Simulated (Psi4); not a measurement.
# CHBrClF (bromochlorofluoromethane): wB97X/def2-SVPD

Aim: the energy change on altering one bond length of CHBrClF (bromochlorofluoromethane) at wB97X/def2-SVPD, from 2 runs. 

The results are computed with Psi4 1.11.

2 further runs of the same task are left out: 1 that didn't finish, 1 set aside as unsound or not needed.

### 1 The system as given

CHBrClF has 5 atoms, charge 0, and is taken as a singlet. SMILES: `FC(Cl)Br`. The shape is that of a PBE0-D4/def2-TZVP optimisation.

Bond lengths: F1–C2 1.339 Å, C2–Cl3 1.753 Å, C2–Br4 1.934 Å, C2–H5 1.087 Å. Angles: F1–C2–Cl3 109.8°, F1–C2–Br4 109.3°, Cl3–C2–Br4 111.8°, F1–C2–H5 109.9°, Cl3–C2–H5 108.8°, Br4–C2–H5 107.2°.

### 2 A single-point energy at wB97X/def2-SVPD

calc.inp reads:

```
memory 1600 mb

molecule {
  F     -0.88609258     0.31539529     2.44284896
  C      0.09373042     0.19615357     0.11281665
  Cl     2.63824664    -1.92430811     0.07332137
  Br    -2.52032773    -0.77667744    -2.24877409
  H      0.76874059     2.05016387    -0.45825859
  units bohr
  symmetry c1
  no_reorient
  no_com
}

set basis def2-SVPD
set reference rks
set puream true
set e_convergence 1e-09
set d_convergence 1e-08
set scf_type pk
set dft_radial_points 99
set dft_spherical_points 590

e, wfn = energy('wb97x', return_wfn=True)
```

The run is started by

```console
$ psi4 calc.inp calc.out -n 1
```

calc.out:

```text
[...]
  Running in c1 symmetry.
[...]
  Nuclear repulsion =  323.077509794036303
[...]
  Multiplicity = 1
[...]
  Nalpha       = 34
  Nbeta        = 34
[...]
    Number of basis functions: 119
[...]
   @RKS iter   1: -3172.03349107171016   -1.27840e+00   1.12779e-02 DIIS/ADIIS
[...]
   @RKS iter  12: -3172.34400241733147   -8.64020e-12   5.36481e-09 DIIS
[...]
    Orbital Energies [Eh]
    ---------------------
    Doubly Occupied:
       1A   -482.595427     2A   -101.516783     3A    -62.504716
       4A    -56.338702     5A    -56.334561     6A    -56.334497
       7A    -24.807379     8A    -10.482765     9A     -9.586518
      10A     -8.810891    11A     -7.355631    12A     -7.344491
      13A     -7.344254    14A     -6.648744    15A     -6.634271
      16A     -6.634063    17A     -2.772695    18A     -2.768843
      19A     -2.768679    20A     -2.757383    21A     -2.757381
      22A     -1.385580    23A     -1.034785    24A     -0.943222
      25A     -0.801793    26A     -0.693171    27A     -0.649678
      28A     -0.640588    29A     -0.530195    30A     -0.511120
      31A     -0.461241    32A     -0.439041    33A     -0.416251
      34A     -0.408102
[...]
  @RKS Final Energy: -3172.34400241733147
   => Energetics <=
    Nuclear Repulsion Energy =            323.0775097940363025
    One-Electron Energy =               -5050.9437050069809629
    Two-Electron Energy =                1661.1053875078664532
    DFT Exchange-Correlation Energy =    -105.5831947122530607
    Empirical Dispersion Energy =           0.0000000000000000
    VV10 Nonlocal Energy =                  0.0000000000000000
    Total Energy =                      -3172.3440024173314669
[...]
 Multipole Moments:
 ------------------------------------------------------------------------------------
     Multipole            Electronic (a.u.)      Nuclear  (a.u.)        Total (a.u.)
 ------------------------------------------------------------------------------------
 L = 1.  Multiply by 2.5417464519 to convert [e a0] to [Debye]
 Dipole X            :         50.1746062          -50.0049878            0.1696184
 Dipole Y            :         54.2299258          -53.8313054            0.3986205
 Dipole Z            :         55.0385698          -55.2563479           -0.2177781
 Magnitude           :                                                    0.4848670
[...]
```

Run time: 29 s. Hardware: 1 thread of Intel Xeon Platinum 8375C at 2.90GHz (Ice Lake), shared host; peak memory 0.92 GiB.

### 3 The distorted shape: energy and forces at wB97X/def2-SVPD

calc.py reads:

```python
import psi4

psi4.set_memory('1600 MB')
psi4.set_num_threads(1)
psi4.set_output_file('psi4.out', False)

mol = psi4.geometry("""
0 1
F
C 1 1.339072
Cl 2 1.752885 1 109.79054
Br 2 1.933982 1 109.30413 3 122.96957
H 2 1.413 1 109.92038 3 -119.6336
symmetry c1
no_reorient
no_com
""")

options = {'basis': 'def2-SVPD', 'reference': 'rks', 'puream': True, 'e_convergence': 1e-09, 'd_convergence': 1e-08, 'scf_type': 'pk', 'dft_radial_points': 99, 'dft_spherical_points': 590}
psi4.set_options(options)

e, wfn = psi4.gradient('wb97x', return_wfn=True)
psi4.oeprop(wfn, 'DIPOLE', 'MULLIKEN_CHARGES', 'MAYER_INDICES', title='WB97X')
print('gradient / Eh bohr^-1')
print(e.np.round(6))
print(f'energy = {wfn.energy():.10f} Eh')
```

The run is started by

```console
$ python calc.py
```

psi4.out (excerpt; [...] marks lines left out):

```text
[...]
  Running in c1 symmetry.
[...]
  Nuclear repulsion =  321.138557931067680
[...]
  Multiplicity = 1
[...]
  Nalpha       = 34
  Nbeta        = 34
[...]
    Number of basis functions: 119
[...]
   @RKS iter   1: -3171.97940601899882   -1.36852e+00   1.13840e-02 ADIIS/DIIS
[...]
   @RKS iter  12: -3172.30692261283093   -1.77351e-11   7.05052e-09 DIIS
[...]
  @RKS Final Energy: -3172.30692261283093
   => Energetics <=
    Nuclear Repulsion Energy =            321.1385579310676803
    One-Electron Energy =               -5047.0902364161611331
    Two-Electron Energy =                1659.1533770680068756
    DFT Exchange-Correlation Energy =    -105.5086211957447233
    Empirical Dispersion Energy =           0.0000000000000000
    VV10 Nonlocal Energy =                  0.0000000000000000
    Total Energy =                      -3172.3069226128304763
[...]
  -Total Gradient:
     Atom            X                  Y                   Z
    ------   -----------------  -----------------  -----------------
       1        0.002254068339    -0.000857999693    -0.004276775452
       2        0.067413868045    -0.044052534667    -0.031842945316
       3        0.001252431094    -0.000962907120     0.000622196087
       4        0.004405870614     0.002165410230     0.001986864980
       5       -0.075309204037     0.043693486432     0.033556246964
[...]
 Multipole Moments:
 ------------------------------------------------------------------------------------
     Multipole            Electronic (a.u.)      Nuclear  (a.u.)        Total (a.u.)
 ------------------------------------------------------------------------------------
 L = 1.  Multiply by 2.5417464519 to convert [e a0] to [Debye]
 Dipole X            :          5.9868546           -6.3176065           -0.3307519
 Dipole Y            :          5.0813019           -4.8748417            0.2064602
 Dipole Z            :          1.4992854           -1.2525357            0.2467497
 Magnitude           :                                                    0.4614196
[...]
  Mulliken Charges: (a.u.)
   Center  Symbol    Alpha    Beta     Spin     Total
       1     F     4.65907  4.65907  0.00000 -0.31814
       2     C     2.88447  2.88447  0.00000  0.23107
       3    CL     8.62237  8.62237  0.00000 -0.24474
[...]
```

On the terminal:

```text
gradient / Eh bohr^-1
[[ 0.002254 -0.000858 -0.004277]
 [ 0.067414 -0.044053 -0.031843]
 [ 0.001252 -0.000963  0.000622]
 [ 0.004406  0.002165  0.001987]
 [-0.075309  0.043693  0.033556]]
energy = -3172.3069226128 Eh
```

Wall time 54 s (1 thread of Intel Xeon Platinum 8375C at 2.90GHz (Ice Lake), shared host); peak memory 0.92 GiB.

### 4 Summary of results

At wB97X/def2-SVPD:

| quantity | value |
| --- | --- |
| first shape: total energy | -3172.34400 Eh |
| first shape: dipole moment | 1.23 D |
| first shape: HOMO energy | -11.11 eV |
| first shape: LUMO energy | 0.99 eV |
| first shape: HOMO–LUMO gap | 12.10 eV |
| distorted shape: total energy | -3172.30692 Eh |
| distorted shape: dipole moment | 1.17 D |
| distorted shape: HOMO energy | -11.08 eV |
| distorted shape: LUMO energy | 0.77 eV |
| distorted shape: HOMO–LUMO gap | 11.85 eV |
| distorted shape: largest force on an atom | 4.798 eV/Å |
| energy change with the C2–H5 bond stretched from 1.087 to 1.413 Å | 1.009 eV |

With the C2–H5 bond stretched from 1.087 to 1.413 Å the energy rises by 1.01 eV (23 kcal/mol). The first shape isn't relaxed at this level, so the change isn't measured from a minimum.
